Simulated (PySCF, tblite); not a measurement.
# C3H14B2N2: geometry, infrared bands and NMR shifts

Wanted: the infrared bands and NMR shifts of C3H14B2N2 (`CCC[NH+]1[BH2-][NH2+][BH2-]1`), by calculation.

Computed with tblite 0.8.0 and PySCF 2.14.0, with density-fitted response routines of our own, on a single molecule in the gas phase. Atoms are numbered from 0 throughout.

**1. Starting geometry**

21 atoms, charge 0, multiplicity 1; geometry from: force field or distance geometry start.

Bonds of the start (Å): C0–C1 1.51, C1–C2 1.54, C2–N3 1.46, N3–B4 1.56, B4–N5 1.54, N5–B6 1.53, B6–N3 1.54, C0–H7 1.11, C0–H8 1.11, C0–H9 1.11, C1–H10 1.12, C1–H11 1.11, C2–H12 1.12, C2–H13 1.12, N3–H14 1.04, B4–H15 1.20, B4–H16 1.20, N5–H17 1.04, N5–H18 1.05, B6–H19 1.19, B6–H20 1.20.

**2. Relaxing the molecule with GFN2-xTB**

Job settings and geometry (Å):

```
{"job": {"kind": "relax", "xc": "GFN2-xTB", "basis": "xTB"}, "charge": 0, "multiplicity": 1}
C     -3.012200     0.490900     0.096500
C     -1.771700    -0.355000     0.254000
C     -0.564200     0.250200    -0.479000
N      0.624700    -0.585400    -0.346700
B      1.415900    -0.393300     0.981800
N      2.667500     0.214400     0.326400
B      1.891900     0.020300    -0.983300
H     -3.858600     0.029500     0.650000
H     -3.289700     0.569000    -0.975200
H     -2.856000     1.510600     0.513100
H     -1.534400    -0.445800     1.344800
H     -1.972800    -1.382000    -0.129500
H     -0.399100     1.291800    -0.099700
H     -0.831000     0.326300    -1.564800
H      0.483800    -1.588300    -0.597000
H      1.655100    -1.436300     1.514900
H      0.895800     0.382300     1.730300
H      2.810600     1.216300     0.573600
H      3.510600    -0.401500     0.408900
H      2.442200    -0.764500    -1.694400
H      1.682600     1.067700    -1.525300
```

Run with:

```
OMP_NUM_THREADS=1 python probes_run.py task.json out
```

One launch serves the whole session: the jobs run in the order shown.

**Question.** This job is followed by: GFN2-xTB harmonic vibrations, gas phase; GIAO PBE0/pcSseg-1 NMR shielding, non-relativistic, gas phase. What will the session give for the following? strongest single infrared mode (GFN2-xTB); zero-point energy (GFN2-xTB); ¹³C shifts against TMS (PBE0/pcSseg-1); ¹H shifts against TMS (PBE0/pcSseg-1, means over atoms taken as alike); ¹⁵N shifts against NH3 (PBE0/pcSseg-1); ¹¹B shifts against BF3·OEt2 (PBE0/pcSseg-1, means over atoms taken as alike); surface potential, least and greatest.

The runs gave:

```
                                                                    quantity                                               value
                                   strongest single infrared mode (GFN2-xTB)                               2484 cm⁻¹, 404 km/mol
                                                zero-point energy (GFN2-xTB)                                      116.2 kcal/mol
                                      ¹³C shifts against TMS (PBE0/pcSseg-1)                                59.9, 27.3, 13.7 ppm
      ¹H shifts against TMS (PBE0/pcSseg-1, means over atoms taken as alike)  3.36, 3.04, 2.59, 1.79, 1.67, 1.57, 1.37, 0.98 ppm
                                      ¹⁵N shifts against NH3 (PBE0/pcSseg-1)                                      43.1, 20.4 ppm
¹¹B shifts against BF3·OEt2 (PBE0/pcSseg-1, means over atoms taken as alike)                                           -12.4 ppm
                                       surface potential, least and greatest                                  -1.00 V and 1.67 V
```

What this shows: Relaxing lowered the energy by 0.412 eV in 50 steps; the close pair that moved most is N5–B6, from 1.534 to 1.587 Å. No mode is imaginary among the 57: a minimum at this level. The strongest single mode, at 2484 cm⁻¹, moves mainly H19 and H15. GFN2-xTB is a fitted tight-binding method: band positions and strengths are rough. Its intensities can rank the bands wrongly. At PBE0/pcSseg-1: The largest span, 61 ppm, is at C2, where the paramagnetic term is -121 ppm.

Wall time with 21 atoms in the input: PBE0/pcSseg-1 NMR shielding in PySCF, 66 s, on one thread of Arm Neoverse N1. Time covers all that its run computed. The hosts were shared with other jobs, which can slow a run.
